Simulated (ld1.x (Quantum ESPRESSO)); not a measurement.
**A TM potential for iodine, from input to tests**

Aim: build the potential from the settings below, then test how well it stands in for the atom: other configurations, scattering, ghost states and the plane-wave cutoff that it needs.

Method: ld1.x (Quantum ESPRESSO) 7.5, PBEsol, scalar-relativistic.

## Step 1: Starting point

Typed settings, in words:

```
element                 : iodine (I, Z = 53)
type                    : norm-conserving Troullier–Martins (Kleinman–Bylander form)
frozen core             : [Kr] 4d10
valence charge          : 7
reference configuration : 5s2 5p5
partial waves           : 5p (bound): rc 1.80 bohr; 5d channel at 0.45 Ry: rc 1.50 bohr; 5s (bound): rc 1.75 bohr
local potential         : the s channel
core correction         : not asked for
```

The outer shells as boxes (Hund's rule for the drawing; the calculation is spin-unpolarised):

```
[Kr] core
4d [↑↓][↑↓][↑↓][↑↓][↑↓]
5s [↑↓]
5p [↑↓][↑↓][↑ ]
```

## Step 2: The generation run

Contents of I.in:

```
 &input
   title='I', zed=53., rel=1, dft='PBESOL', iswitch=3,
   config='[Kr] 4d10 5s2 5p5 5d-2',
   nld=3, rlderiv=1.95, eminld=-3.0, emaxld=5.0, deld=0.02
 /
 &inputp
   pseudotype=2, tm=.true., lloc=0,
   nlcc=.false.,
   file_pseudopw='I.UPF', file_wfcaegen='ae.wfc', file_wfcncgen='nc.wfc', file_beta='beta', file_chi='chi'
 /
3
5P  2  1   5.00   0.00  1.80  1.80  0.0
5D  3  2  -2.00   0.45  1.50  1.50  0.0
5S  1  0   2.00   0.00  1.75  1.75  0.0
 &test
   configts(1)='5s2 5p5'
 /
```

Run with:

```console
$ ld1.x < I.in > I.out
```

The output, I.out (without the banner and most projector matrices):

```text
     Program LD1 v.7.5
     --------------------------- All-electron run ----------------------------

     I
     scalar relativistic calculation

     atomic number is 53.00
     dft =PBESOL   lsd =0 sic =0 latt =0  beta=0.20 tr2=1.0E-14
     Exchange-correlation= PBESOL
                           (   1   4  10   8   0   0   0)
     mesh =1247 r(mesh) =  99.95380 a.u. xmin = -7.00 dx = 0.01250
     1 Ry =  13.60569312 eV, c = 137.03599908

     n l     nl                  e(Ry)          e(Ha)          e(eV)
     1 0     1S 1( 2.00)     -2423.1522     -1211.5761    -32968.6655
     2 0     2S 1( 2.00)      -374.4034      -187.2017     -5094.0174
     2 1     2P 1( 6.00)      -336.0910      -168.0455     -4572.7508
     3 0     3S 1( 2.00)       -75.5480       -37.7740     -1027.8832
     3 1     3P 1( 6.00)       -63.1349       -31.5674      -858.9936
     4 0     4S 1( 2.00)       -13.2540        -6.6270      -180.3301
     4 1     4P 1( 6.00)        -9.3621        -4.6811      -127.3785
     3 2     3D 1(10.00)       -44.5332       -22.2666      -605.9049
     4 2     4D 1(10.00)        -3.6904        -1.8452       -50.2098
     5 0     5S 1( 2.00)        -1.2824        -0.6412       -17.4481
     5 1     5P 1( 5.00)        -0.5217        -0.2608        -7.0974

     final scf error:  6.9E-15 reached in  24 iterations

     Etot =  -14226.855743 Ry,   -7113.427871 Ha, -193566.233338 eV

     Ekin =   14932.528507 Ry,    7466.264254 Ha,  203167.400422 eV
     Encl =  -34430.723132 Ry,  -17215.361566 Ha, -468453.852935 eV
     Eh   =    5627.370299 Ry,    2813.685150 Ha,   76564.273384 eV
     Exc  =    -356.031418 Ry,    -178.015709 Ha,   -4844.054210 eV

     normalization and overlap integrals

     s(1S/1S) =  1.000000  <r> =   0.0272  <r2> =    0.0010  r(max) =   0.0175
     s(2S/2S) =  1.000000  <r> =   0.1172  <r2> =    0.0162  r(max) =   0.0995
     s(2P/2P) =  1.000000  <r> =   0.1025  <r2> =    0.0128  r(max) =   0.0794
     s(3S/3S) =  1.000000  <r> =   0.3143  <r2> =    0.1129  r(max) =   0.2843
     s(3P/3P) =  1.000000  <r> =   0.3123  <r2> =    0.1131  r(max) =   0.2807
     s(4S/4S) =  1.000000  <r> =   0.7401  <r2> =    0.6189  r(max) =   0.6820
     s(4P/4P) =  1.000000  <r> =   0.7922  <r2> =    0.7153  r(max) =   0.7169
     s(3D/3D) =  1.000000  <r> =   0.2887  <r2> =    0.0986  r(max) =   0.2327
     s(4D/4D) =  1.000000  <r> =   0.9219  <r2> =    0.9959  r(max) =   0.7825
     s(5S/5S) =  1.000000  <r> =   1.9635  <r2> =    4.3733  r(max) =   1.6984
     s(5P/5P) =  1.000000  <r> =   2.4695  <r2> =    7.0537  r(max) =   2.0233

     ------------------------ End of All-electron run ------------------------

     --------------------- Generating NC pseudopotential ---------------------

      Generating local pot.: lloc=0, matching radius rcloc =   1.7500

      Wfc   5P  rcut= 1.786  Using Troullier-Martins method

      Wfc   5D  rcut= 1.499  Using Troullier-Martins method

     ------------------- End of pseudopotential generation -------------------

     [... the all-electron block is printed once more ...]


     Computing logarithmic derivative in   1.96105
     Message from routine run_pseudo:
     Warning: convergence not achieved
     Computing logarithmic derivative in   1.96105
     Computing the partial wave expansion
       no projector for channel:   0
     R is outside the sphere for l=    1 j= 0.00
     R is outside the sphere for l=    2 j= 0.00

     ---------------------- Testing the pseudopotential ----------------------

     I
     scalar relativistic calculation

     atomic number is 53.00   valence charge is  7.00
     dft =PBESOL   lsd =0 sic =0 latt =0  beta=0.20 tr2=1.0E-14
     mesh =1247 r(mesh) =  99.95380 xmin = -7.00 dx = 0.01250

     n l     nl             e AE (Ry)        e PS (Ry)    De AE-PS (Ry)
     1 0     5S   1( 2.00)       -1.28241       -1.28242        0.00001
     2 1     5P   1( 5.00)       -0.52165       -0.52165       -0.00000

     eps = 3.2E-11  iter =201

     Etot =  -14226.855743 Ry,   -7113.427871 Ha, -193566.233338 eV
     Etotps =   -22.889200 Ry,     -11.444600 Ha,    -311.423430 eV

     Ekin =       6.273451 Ry,       3.136726 Ha,      85.354653 eV
     Encl =     -44.347416 Ry,     -22.173708 Ha,    -603.377331 eV
     Ehrt =      19.004851 Ry,       9.502426 Ha,     258.574172 eV
     Ecxc =      -4.284612 Ry,      -2.142306 Ha,     -58.295118 eV
     Epseu=       0.464526 Ry,       0.232263 Ha,       6.320194 eV

     ---------------------- End of pseudopotential test ----------------------
```

It took 2.9 s on 1 thread of Neoverse-V2, shared host. This counts the later configuration tests of the new file too.

All-electron and pseudo partial waves u(r) = r·R(r), from the program's wave files:

```
r (bohr)    5p AE   5p PS
   0.090  -0.0968  0.0026
   0.180   0.1748  0.0102
   0.270   0.1849  0.0229
   0.360   0.0041  0.0403
   0.450  -0.1886  0.0623
   0.540  -0.3069  0.0886
   0.630  -0.3355  0.1189
   0.720  -0.2915  0.1530
   0.810  -0.2000  0.1908
   0.900  -0.0833  0.2323
   0.990   0.0418  0.2775
   1.080   0.1641  0.3265
   1.170   0.2770  0.3789
   1.260   0.3770  0.4339
   1.350   0.4625  0.4897
   1.440   0.5336  0.5440
   1.530   0.5909  0.5937
   1.620   0.6355  0.6359
   1.710   0.6687  0.6687
   1.800   0.6917  0.6917
   1.890   0.7059  0.7059
   1.980   0.7125  0.7125
   2.070   0.7128  0.7128
   2.160   0.7076  0.7076
   2.250   0.6980  0.6980
   2.340   0.6849  0.6849
```

## Step 3: Transferability test

Contents of I.test.in:

```
 &input
   title='I', zed=53., rel=1, dft='PBESOL', iswitch=2,
   config='[Kr] 4d10 5s2 5p5 5d-2'
 /
 &test
   file_pseudo='I.UPF', nconf=8,
   configts(1)='5s2 5p5',
   configts(2)='5s2 5p4',
   configts(3)='5s2 5p3',
   configts(4)='5s2 5p2',
   configts(5)='5s2 5p4.5',
   configts(6)='5s2 5p1',
   configts(7)='5s2 5p5.3',
   configts(8)='5s1 5p5'
 /
```

Run with:

```console
$ ld1.x < I.test.in > I.test.out
```

I.test.out, the pseudopotential blocks, each with the warnings that came before it:

```text
     Warning: convergence not achieved
     ---------------------- Testing the pseudopotential ----------------------

     I
     scalar relativistic calculation

     atomic number is 53.00   valence charge is  7.00
     dft =PBESOL   lsd =0 sic =0 latt =0  beta=0.20 tr2=1.0E-14
     mesh =1247 r(mesh) =  99.95380 xmin = -7.00 dx = 0.01250

     n l     nl             e AE (Ry)        e PS (Ry)    De AE-PS (Ry)
     1 0     5S   1( 2.00)       -1.28241       -1.28242        0.00001
     2 1     5P   1( 5.00)       -0.52165       -0.52165       -0.00000

     eps = 3.0E-11  iter =201

     Etot =  -14226.855743 Ry,   -7113.427871 Ha, -193566.233339 eV
     Etotps =   -22.889200 Ry,     -11.444600 Ha,    -311.423430 eV

     Ekin =       6.273451 Ry,       3.136726 Ha,      85.354653 eV
     Encl =     -44.347416 Ry,     -22.173708 Ha,    -603.377331 eV
     Ehrt =      19.004851 Ry,       9.502426 Ha,     258.574172 eV
     Ecxc =      -4.284612 Ry,      -2.142306 Ha,     -58.295118 eV
     Epseu=       0.464526 Ry,       0.232263 Ha,       6.320194 eV

     ---------------------- End of pseudopotential test ----------------------

     Warning: convergence not achieved
     ---------------------- Testing the pseudopotential ----------------------

     I
     scalar relativistic calculation

     atomic number is 53.00   valence charge is  7.00
     dft =PBESOL   lsd =0 sic =0 latt =0  beta=0.20 tr2=1.0E-14
     mesh =1247 r(mesh) =  99.95380 xmin = -7.00 dx = 0.01250

     n l     nl             e AE (Ry)        e PS (Ry)    De AE-PS (Ry)
     1 0     5S   1( 2.00)       -1.93353       -1.93331       -0.00023
     2 1     5P   1( 4.00)       -1.13018       -1.13038        0.00020

     eps = 7.8E-12  iter =201

     Etot =  -14226.036179 Ry,   -7113.018090 Ha, -193555.082609 eV
     Etotps =   -22.069335 Ry,     -11.034667 Ha,    -300.268598 eV
     dEtot_ae =       0.819563 Ry
     dEtot_ps =       0.819865 Ry,   Delta E=      -0.000302 Ry

     Ekin =       5.869438 Ry,       2.934719 Ha,      79.857776 eV
     Encl =     -39.436561 Ry,     -19.718280 Ha,    -536.561745 eV
     Ehrt =      14.796080 Ry,       7.398040 Ha,     201.310925 eV
     Ecxc =      -3.720017 Ry,      -1.860009 Ha,     -50.613414 eV
     Epseu=       0.421725 Ry,       0.210862 Ha,       5.737860 eV

     ---------------------- End of pseudopotential test ----------------------

     Warning: convergence not achieved
     ---------------------- Testing the pseudopotential ----------------------

     I
     scalar relativistic calculation

     atomic number is 53.00   valence charge is  7.00
     dft =PBESOL   lsd =0 sic =0 latt =0  beta=0.20 tr2=1.0E-14
     mesh =1247 r(mesh) =  99.95380 xmin = -7.00 dx = 0.01250

     n l     nl             e AE (Ry)        e PS (Ry)    De AE-PS (Ry)
     1 0     5S   1( 2.00)       -2.65186       -2.65134       -0.00052
     2 1     5P   1( 3.00)       -1.80279       -1.80349        0.00069

     eps = 1.5E-11  iter =201

     Etot =  -14224.574753 Ry,   -7112.287377 Ha, -193535.198896 eV
     Etotps =   -20.607079 Ry,     -10.303540 Ha,    -280.373599 eV
     dEtot_ae =       2.280989 Ry
     dEtot_ps =       2.282120 Ry,   Delta E=      -0.001131 Ry

     Ekin =       5.236645 Ry,       2.618323 Ha,      71.248185 eV
     Encl =     -33.921032 Ry,     -16.960516 Ha,    -461.519151 eV
     Ehrt =      10.817048 Ry,       5.408524 Ha,     147.173435 eV
     Ecxc =      -3.093496 Ry,      -1.546748 Ha,     -42.089153 eV
     Epseu=       0.353755 Ry,       0.176878 Ha,       4.813085 eV

     ---------------------- End of pseudopotential test ----------------------

     Warning: convergence not achieved
     ---------------------- Testing the pseudopotential ----------------------

     I
     scalar relativistic calculation

     atomic number is 53.00   valence charge is  7.00
     dft =PBESOL   lsd =0 sic =0 latt =0  beta=0.20 tr2=1.0E-14
     mesh =1247 r(mesh) =  99.95380 xmin = -7.00 dx = 0.01250

     n l     nl             e AE (Ry)        e PS (Ry)    De AE-PS (Ry)
     1 0     5S   1( 2.00)       -3.42221       -3.42109       -0.00112
     2 1     5P   1( 2.00)       -2.52540       -2.52681        0.00141

     eps = 4.4E-12  iter =201

     Etot =  -14222.414945 Ry,   -7111.207473 Ha, -193505.813214 eV
     Etotps =   -18.445631 Ry,      -9.222816 Ha,    -250.965596 eV
     dEtot_ae =       4.440797 Ry
     dEtot_ps =       4.443569 Ry,   Delta E=      -0.002772 Ry

     Ekin =       4.382549 Ry,       2.191274 Ha,      59.627615 eV
     Encl =     -27.926522 Ry,     -13.963261 Ha,    -379.959682 eV
     Ehrt =       7.272356 Ry,       3.636178 Ha,      98.945448 eV
     Ecxc =      -2.434420 Ry,      -1.217210 Ha,     -33.121971 eV
     Epseu=       0.260405 Ry,       0.130203 Ha,       3.542994 eV

     ---------------------- End of pseudopotential test ----------------------

     Warning: convergence not achieved
     ---------------------- Testing the pseudopotential ----------------------

     I
     scalar relativistic calculation

     atomic number is 53.00   valence charge is  7.00
     dft =PBESOL   lsd =0 sic =0 latt =0  beta=0.20 tr2=1.0E-14
     mesh =1247 r(mesh) =  99.95380 xmin = -7.00 dx = 0.01250

     n l     nl             e AE (Ry)        e PS (Ry)    De AE-PS (Ry)
     1 0     5S   1( 2.00)       -1.59827       -1.59816       -0.00011
     2 1     5P   1( 4.50)       -0.81673       -0.81679        0.00007

     eps = 6.0E-12  iter =201

     Etot =  -14226.522065 Ry,   -7113.261033 Ha, -193561.693427 eV
     Etotps =   -22.555421 Ry,     -11.277710 Ha,    -306.882135 eV
     dEtot_ae =       0.333677 Ry
     dEtot_ps =       0.333779 Ry,   Delta E=      -0.000102 Ry

     Ekin =       6.100578 Ry,       3.050289 Ha,      83.002594 eV
     Encl =     -41.978206 Ry,     -20.989103 Ha,    -571.142591 eV
     Ehrt =      16.888280 Ry,       8.444140 Ha,     229.776757 eV
     Ecxc =      -4.012306 Ry,      -2.006153 Ha,     -54.590211 eV
     Epseu=       0.446234 Ry,       0.223117 Ha,       6.071317 eV

     ---------------------- End of pseudopotential test ----------------------

     Warning: convergence not achieved
     ---------------------- Testing the pseudopotential ----------------------

     I
     scalar relativistic calculation

     atomic number is 53.00   valence charge is  7.00
     dft =PBESOL   lsd =0 sic =0 latt =0  beta=0.20 tr2=1.0E-14
     mesh =1247 r(mesh) =  99.95380 xmin = -7.00 dx = 0.01250

     n l     nl             e AE (Ry)        e PS (Ry)    De AE-PS (Ry)
     1 0     5S   1( 2.00)       -4.23395       -4.23106       -0.00288
     2 1     5P   1( 1.00)       -3.28763       -3.28922        0.00160

     eps = 1.6E-12  iter =201

     Etot =  -14219.512137 Ry,   -7109.756068 Ha, -193466.318488 eV
     Etotps =   -15.540386 Ry,      -7.770193 Ha,    -211.437727 eV
     dEtot_ae =       7.343606 Ry
     dEtot_ps =       7.348814 Ry,   Delta E=      -0.005208 Ry

     Ekin =       3.313366 Ry,       1.656683 Ha,      45.080645 eV
     Encl =     -21.538058 Ry,     -10.769029 Ha,    -293.040210 eV
     Ehrt =       4.309974 Ry,       2.154987 Ha,      58.640177 eV
     Ecxc =      -1.767802 Ry,      -0.883901 Ha,     -24.052166 eV
     Epseu=       0.142134 Ry,       0.071067 Ha,       1.933826 eV

     ---------------------- End of pseudopotential test ----------------------

     Warning: convergence not achieved
     ---------------------- Testing the pseudopotential ----------------------

     I
     scalar relativistic calculation

     atomic number is 53.00   valence charge is  7.00
     dft =PBESOL   lsd =0 sic =0 latt =0  beta=0.20 tr2=1.0E-14
     mesh =1247 r(mesh) =  99.95380 xmin = -7.00 dx = 0.01250

     n l     nl             e AE (Ry)        e PS (Ry)    De AE-PS (Ry)
     1 0     5S   1( 2.00)       -1.10389       -1.10397        0.00007
     2 1     5P   1( 5.30)       -0.35491       -0.35489       -0.00002

     eps = 2.3E-11  iter =201

     Etot =  -14226.986977 Ry,   -7113.493489 Ha, -193568.018880 eV
     Etotps =   -23.020471 Ry,     -11.510236 Ha,    -313.209465 eV
     dEtot_ae =      -0.131235 Ry
     dEtot_ps =      -0.131271 Ry,   Delta E=       0.000036 Ry

     Ekin =       6.348674 Ry,       3.174337 Ha,      86.378117 eV
     Encl =     -45.673006 Ry,     -22.836503 Ha,    -621.412907 eV
     Ehrt =      20.267126 Ry,      10.133563 Ha,     275.748301 eV
     Ecxc =      -4.435832 Ry,      -2.217916 Ha,     -60.352565 eV
     Epseu=       0.472566 Ry,       0.236283 Ha,       6.429589 eV

     ---------------------- End of pseudopotential test ----------------------

     Warning: convergence not achieved
     ---------------------- Testing the pseudopotential ----------------------

     I
     scalar relativistic calculation

     atomic number is 53.00   valence charge is  7.00
     dft =PBESOL   lsd =0 sic =0 latt =0  beta=0.20 tr2=1.0E-14
     mesh =1247 r(mesh) =  99.95380 xmin = -7.00 dx = 0.01250

     n l     nl             e AE (Ry)        e PS (Ry)    De AE-PS (Ry)
     1 0     5S   1( 1.00)       -1.98869       -1.98723       -0.00146
     2 1     5P   1( 5.00)       -1.17356       -1.17308       -0.00049

     eps = 2.7E-10  iter =201

     Etot =  -14225.226941 Ry,   -7112.613471 Ha, -193544.072370 eV
     Etotps =   -21.260750 Ry,     -10.630375 Ha,    -289.267244 eV
     dEtot_ae =       1.628801 Ry
     dEtot_ps =       1.628450 Ry,   Delta E=       0.000352 Ry

     Ekin =       6.254207 Ry,       3.127103 Ha,      85.092815 eV
     Encl =     -38.904591 Ry,     -19.452295 Ha,    -529.323926 eV
     Ehrt =      14.503042 Ry,       7.251521 Ha,     197.323939 eV
     Ecxc =      -3.653259 Ry,      -1.826630 Ha,     -49.705122 eV
     Epseu=       0.539851 Ry,       0.269926 Ha,       7.345050 eV

     ---------------------- End of pseudopotential test ----------------------
```

The tests as a table, with energies relative to 5s2 5p5. A star marks tests that logged a warning.

```tsv
valence configuration	charge	ΔE all-electron (eV)	error AE − PS (meV)
5s2 5p4 *	+1	11.151	-4.1
5s2 5p3 *	+2	31.034	-15
5s2 5p2 *	+3	60.420	-38
5s2 5p4.5 *	+0.5	4.540	-1.4
5s2 5p1 *	+4	99.915	-71
5s2 5p5.3 *	-0.3	-1.786	+0.5
5s1 5p5 *	+1	22.161	+4.8
```

## Step 4: Scattering by logarithmic derivatives

Taken from the files of the generation run. The phase is arctan(r·u′/u) with u = r·R, unwrapped, with energies in Ry. A pole is an energy at which the radial function vanishes at the test radius. The pseudo phase is shifted by a multiple of π to meet the all-electron one at the reference energy. Levels narrower than the energy grid can be missing from the poles. The last column is the largest difference on the grid between −1 and +1 Ry.

```tsv
channel	radius (bohr)	reference (Ry)	poles AE	poles PS	window around the reference with phases within 0.05 rad (Ry)	largest difference near zero (rad)
s	1.96	-1.28	2.26	2.04	below 4.5	0.008
p	1.96	-0.52	4.29	3.90	the whole range	0.010
d	1.96	0.45	none	none	above -3.0	0.001
```

Phases (rad) along the scan:

```
E (Ry)    p AE    p PS    d AE    d PS
 -3.00   1.176   1.170   1.418   1.473
 -2.52   1.117   1.112   1.363   1.379
 -2.04   1.032   1.027   1.324   1.331
 -1.56   0.898   0.894   1.289   1.292
 -1.08   0.669   0.667   1.250   1.252
 -0.60   0.257   0.257   1.204   1.205
 -0.12  -0.334  -0.336   1.145   1.145
  0.36  -0.818  -0.826   1.063   1.063
  0.84  -1.096  -1.106   0.941   0.941
  1.32  -1.254  -1.266   0.742   0.743
  1.80  -1.353  -1.367   0.399   0.400
  2.28  -1.421  -1.435  -0.127  -0.126
  2.76  -1.470  -1.486  -0.642  -0.643
  3.24  -1.508  -1.526  -0.971  -0.974
  3.72  -1.540  -1.560  -1.162  -1.166
  4.20  -1.566  -1.589  -1.279  -1.284
  4.68  -1.590  -1.615  -1.358  -1.364
```

## Step 5: Plane-wave convergence, by spherical Bessel functions

This step uses the generator's waves and projectors in a separate script. Basis: spherical Bessel functions vanishing at 20 bohr, q² up to the cutoff; potential fixed at the reference.

All-electron valence levels (Ry): 5p -0.5216, 5s -1.2824. The lowest levels of each channel (Ry) by cutoff; the last column sums, over occupied levels, occupation times the distance from the level at 400 Ry. A positive value at high cutoff is not a bound level.

```
cutoff (Ry)     p #1     d #1     s #1    f #1  Σ f·Δε (mRy)
          8  -0.5007   0.0549  -1.1994  0.1157         270.8
         12  -0.5132   0.0548  -1.2627  0.1157          81.6
         18  -0.5187   0.0541  -1.2688  0.1157          42.1
         25  -0.5193   0.0533  -1.2735  0.1157          29.6
         35  -0.5212   0.0527  -1.2812  0.1157           5.0
         40  -0.5213   0.0525  -1.2819  0.1157           2.6
         50  -0.5214   0.0524  -1.2820  0.1157           2.2
         60  -0.5215   0.0521  -1.2822  0.1157           1.0
         80  -0.5216   0.0512  -1.2824  0.1157           0.2
        400  -0.5216  -3.3818  -1.2824  0.1157           0.0
```

The sum stays within 10 mRy from 35 Ry and within 1 mRy from 60 Ry. The sum leaves out empty levels, which can need more. Ghost test: ghost state, bound below the all-electron valence or empty levels of the same l: d at -46.0 eV.

## Step 6: Summary of results

| quantity | value |
| --- | --- |
| cutoffs for 10 and 1 mRy, occupied levels | 35 Ry and 60 Ry |
| bound ghosts | d at -46.01 eV |
| largest test error (AE − PS) | -71 meV, for 5s2 5p1 (one of 8 tests with a warning) |
| largest phase difference near zero energy, channels read | 0.010 rad |

In words: It has a bound ghost (d), a state that the atom doesn't have, and that rules the file out. The worst unpolarised test, 5s2 5p1, is off by 71 meV on 99.9 eV; by total energies transferability rates as fair. That test lies far up in energy; among those under 40 eV, nearer to bonding, the largest error is 15 meV. The potential is soft on the atom at that tolerance: the looser tolerance needs 35 Ry. Near zero energy the phases of the channels with partial waves agree within 0.010 rad. These are tests on the free atom; a crystal test is still owed.
